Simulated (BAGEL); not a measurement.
# CH3N2OSi (SMILES N#C[SiH]([NH])O) at UHF/3-21G (density fitting with qzvpp-jkfit)

Aim: the vertical doublet–quartet gap of CH3N2OSi at UHF/3-21G (density fitting with qzvpp-jkfit), from 2 runs. 

The calculation is run with BAGEL 1.2.2.

3 further runs of the same task are left out: 1 that didn't finish, 2 set aside as unsound or not needed.

**1. The structure to begin with**

CH3N2OSi has 8 atoms, charge 0, and is taken as a doublet. As SMILES, `N#C[SiH]([NH])O`. The coordinates come from a GFN2-xTB relaxation. This is one conformer, not always the lowest.

Bond lengths: N1–C2 1.140 Å, C2–Si3 1.905 Å, Si3–N4 1.666 Å, Si3–O5 1.626 Å, Si3–H6 1.452 Å, N4–H7 1.006 Å, O5–H8 0.952 Å. Angles: N1–C2–Si3 178.7°, C2–Si3–N4 99.1°, C2–Si3–O5 107.6°, N4–Si3–O5 125.9°, C2–Si3–H6 105.3°, N4–Si3–H6 114.9°, O5–Si3–H6 102.4°, Si3–N4–H7 127.9°, Si3–O5–H8 125.2°.

**2. The energy at UHF/3-21G (density fitting with qzvpp-jkfit)**

File calc.json:

```json
{ "bagel" : [

{
  "title" : "molecule",
  "basis" : "3-21g",
  "df_basis" : "qzvpp-jkfit",
  "angstrom" : "true",
  "geometry" : [
    { "atom" : "N", "xyz" : [    1.174180,   -1.740930,    1.750500 ] },
    { "atom" : "C", "xyz" : [    0.703640,   -0.905060,    1.134490 ] },
    { "atom" : "Si", "xyz" : [   -0.120700,    0.475380,    0.112390 ] },
    { "atom" : "N", "xyz" : [    1.074950,    0.712190,   -1.022620 ] },
    { "atom" : "O", "xyz" : [   -1.648770,    0.013650,   -0.196260 ] },
    { "atom" : "H", "xyz" : [   -0.309480,    1.577110,    1.039680 ] },
    { "atom" : "H", "xyz" : [    1.029210,    0.540650,   -2.012820 ] },
    { "atom" : "H", "xyz" : [   -1.903030,   -0.672980,   -0.805350 ] }
  ]
},
{ "title" : "uhf", "nopen" : 1 },
{ "title" : "print", "file" : "orbitals.molden", "orbitals" : "true" }

]}
```

On the command line:

```bash
BAGEL_NUM_THREADS=1 BAGEL calc.json > calc.out
```

Output:

```text
* using 1 threads per process

  ===============================================================
  ===============================================================

  *** Geometry ***

  { "atom" : "N", "xyz" : [      2.218879,     -3.289881,      3.307966 ] },
  { "atom" : "C", "xyz" : [      1.329687,     -1.710316,      2.143875 ] },
  { "atom" : "Si", "xyz" : [     -0.228090,      0.898338,      0.212386 ] },
  { "atom" : "N", "xyz" : [      2.031361,      1.345844,     -1.932472 ] },
  { "atom" : "O", "xyz" : [     -3.115724,      0.025795,     -0.370878 ] },
  { "atom" : "H", "xyz" : [     -0.584832,      2.980306,      1.964710 ] },
  { "atom" : "H", "xyz" : [      1.944925,      1.021680,     -3.803679 ] },
  { "atom" : "H", "xyz" : [     -3.596206,     -1.271748,     -1.521891 ] },

  Number of auxiliary basis functions:      488

  Since a DF basis is specified, we compute 2- and 3-index integrals:
    o Being stored without compression. Storage requirement is 0.012 GB

  Number of basis functions:       55
  Number of electrons      :       45

    * METHOD: MOLECULE                             0.18

  *** Open-shell HF ***

  === Nuclear Repulsion ===
   200.6805650251

      * DIIS with orbital gradients will be used.

  === UHF iteration (3-21g) ===
      0       -509.25902175          0.06266205           0.07
      1       -509.41869006          0.04732778           0.07
      2       -509.46179911          0.04084437           0.07
      3       -509.54343636          0.00382198           0.07
      4       -509.54489860          0.00125403           0.07
      5       -509.54540038          0.00030520           0.07
      6       -509.54545075          0.00013075           0.07
      7       -509.54546922          0.00007813           0.07
      8       -509.54548315          0.00005715           0.07
      9       -509.54548748          0.00005026           0.07
     10       -509.54549056          0.00004299           0.07
     11       -509.54549435          0.00003178           0.07
     12       -509.54549822          0.00001688           0.07
     13       -509.54549937          0.00000665           0.07
     14       -509.54549948          0.00000296           0.07
     15       -509.54549954          0.00000180           0.07
     16       -509.54549957          0.00000113           0.07
     17       -509.54549959          0.00000067           0.07
     18       -509.54549961          0.00000054           0.07
     19       -509.54549962          0.00000047           0.07
     20       -509.54549962          0.00000042           0.07
     21       -509.54549964          0.00000031           0.07
     22       -509.54549965          0.00000023           0.07
     23       -509.54549965          0.00000012           0.07
     24       -509.54549966          0.00000006           0.07
     25       -509.54549966          0.00000005           0.07
     26       -509.54549966          0.00000004           0.07
     27       -509.54549966          0.00000004           0.07
     28       -509.54549966          0.00000004           0.07
     29       -509.54549966          0.00000004           0.07
     30       -509.54549966          0.00000004           0.07
     31       -509.54549966          0.00000004           0.07
     32       -509.54549966          0.00000003           0.08
     33       -509.54549966          0.00000003           0.07
     34       -509.54549967          0.00000002           0.07
     35       -509.54549967          0.00000001           0.07
     36       -509.54549967          0.00000001           0.07
     37       -509.54549967          0.00000001           0.08
    * SCF iteration converged.

    * S^2 (UHF) is 0.7578

    * Permanent dipole moment:
           (    0.790655,    -0.410739,     1.921197) a.u.

    * METHOD: UHF                                  2.88

    * METHOD: PRINT                                0.01

  ===============================================================
```

It took 3.3 s on 1 thread of Arm Neoverse V1, shared host.

**3. The quartet at the same level**

File hf.json:

```json
{ "bagel" : [

{
  "title" : "molecule",
  "basis" : "3-21g",
  "df_basis" : "qzvpp-jkfit",
  "angstrom" : true,
  "geometry" : [
    { "atom" : "N", "xyz" : [    1.174180,   -1.740930,    1.750500 ] },
    { "atom" : "C", "xyz" : [    0.703640,   -0.905060,    1.134490 ] },
    { "atom" : "Si", "xyz" : [   -0.120700,    0.475380,    0.112390 ] },
    { "atom" : "N", "xyz" : [    1.074950,    0.712190,   -1.022620 ] },
    { "atom" : "O", "xyz" : [   -1.648770,    0.013650,   -0.196260 ] },
    { "atom" : "H", "xyz" : [   -0.309480,    1.577110,    1.039680 ] },
    { "atom" : "H", "xyz" : [    1.029210,    0.540650,   -2.012820 ] },
    { "atom" : "H", "xyz" : [   -1.903030,   -0.672980,   -0.805350 ] }
  ]
},
{
  "title" : "uhf",
  "nopen" : 3
},
{
  "title" : "print",
  "file" : "orbitals.molden",
  "orbitals" : true
}

]}
```

On the command line:

```bash
BAGEL_NUM_THREADS=1 BAGEL hf.json > hf.out
```

Output:

```text
* using 1 threads per process

  ===============================================================
  ===============================================================

  *** Geometry ***

  { "atom" : "N", "xyz" : [      2.218879,     -3.289881,      3.307966 ] },
  { "atom" : "C", "xyz" : [      1.329687,     -1.710316,      2.143875 ] },
  { "atom" : "Si", "xyz" : [     -0.228090,      0.898338,      0.212386 ] },
  { "atom" : "N", "xyz" : [      2.031361,      1.345844,     -1.932472 ] },
  { "atom" : "O", "xyz" : [     -3.115724,      0.025795,     -0.370878 ] },
  { "atom" : "H", "xyz" : [     -0.584832,      2.980306,      1.964710 ] },
  { "atom" : "H", "xyz" : [      1.944925,      1.021680,     -3.803679 ] },
  { "atom" : "H", "xyz" : [     -3.596206,     -1.271748,     -1.521891 ] },

  Number of auxiliary basis functions:      488

  Since a DF basis is specified, we compute 2- and 3-index integrals:
    o Being stored without compression. Storage requirement is 0.012 GB

  Number of basis functions:       55
  Number of electrons      :       45

    * METHOD: MOLECULE                             0.18

  *** Open-shell HF ***

  === Nuclear Repulsion ===
   200.6805650251

      * DIIS with orbital gradients will be used.

  === UHF iteration (3-21g) ===
      0       -508.92425149          0.05979117           0.07
      1       -508.77669518          0.07429996           0.08
      2       -508.69995493          0.08786618           0.07
      3       -509.21171651          0.01183504           0.08
      4       -509.23237253          0.00543167           0.08
      5       -509.24215686          0.00345315           0.07
      6       -509.25179775          0.00231304           0.08
      7       -509.25954381          0.00193852           0.08
      8       -509.26651742          0.00175454           0.08
      9       -509.27031729          0.00164020           0.08
     10       -509.27530487          0.00125497           0.07
     11       -509.28062134          0.00151963           0.07
     12       -509.28275407          0.00111090           0.08
     13       -509.28575262          0.00073896           0.08
     14       -509.28573830          0.00076308           0.08
     15       -509.28716885          0.00047365           0.08
     16       -509.28757174          0.00025528           0.08
     17       -509.28776466          0.00014637           0.08
     18       -509.28786090          0.00009659           0.08
     19       -509.28788398          0.00005957           0.08
     20       -509.28789752          0.00003929           0.08
     21       -509.28790181          0.00001787           0.08
     22       -509.28790380          0.00001118           0.08
     23       -509.28790495          0.00000848           0.08
     24       -509.28790619          0.00000624           0.08
     25       -509.28790760          0.00000422           0.08
     26       -509.28790814          0.00000347           0.08
     27       -509.28790869          0.00000285           0.08
     28       -509.28790916          0.00000236           0.08
     29       -509.28790956          0.00000193           0.08
     30       -509.28790985          0.00000133           0.07
     31       -509.28790996          0.00000093           0.08
     32       -509.28791002          0.00000063           0.08
     33       -509.28791003          0.00000037           0.08
     34       -509.28791004          0.00000024           0.08
     35       -509.28791004          0.00000019           0.08
     36       -509.28791004          0.00000015           0.08
     37       -509.28791004          0.00000013           0.08
     38       -509.28791004          0.00000011           0.08
     39       -509.28791004          0.00000009           0.07
     40       -509.28791004          0.00000006           0.08
     41       -509.28791004          0.00000004           0.08
     42       -509.28791004          0.00000003           0.08
     43       -509.28791004          0.00000002           0.08
     44       -509.28791004          0.00000001           0.07
     45       -509.28791004          0.00000001           0.08
    * SCF iteration converged.

    * S^2 (UHF) is 3.8009

    * Permanent dipole moment:
           (   -0.874178,    -0.971441,     2.173633) a.u.

    * METHOD: UHF                                  3.61

    * METHOD: PRINT                                0.01

  ===============================================================
```

Wall time 3.9 s (1 thread of Arm Neoverse V1, shared host).

**4. Outcome**

At UHF/3-21G (density fitting with qzvpp-jkfit):

```
                                        quantity          value
                           doublet: total energy  -509.54550 Eh
                          doublet: dipole moment         5.38 D
                                   doublet: ⟨S²⟩          0.758
                           quartet: total energy  -509.28791 Eh
                          quartet: dipole moment         6.45 D
                                   quartet: ⟨S²⟩          3.801
vertical energy of the quartet above the doublet       7.009 eV
```

At this shape the quartet lies 7.01 eV (162 kcal/mol) above the doublet.
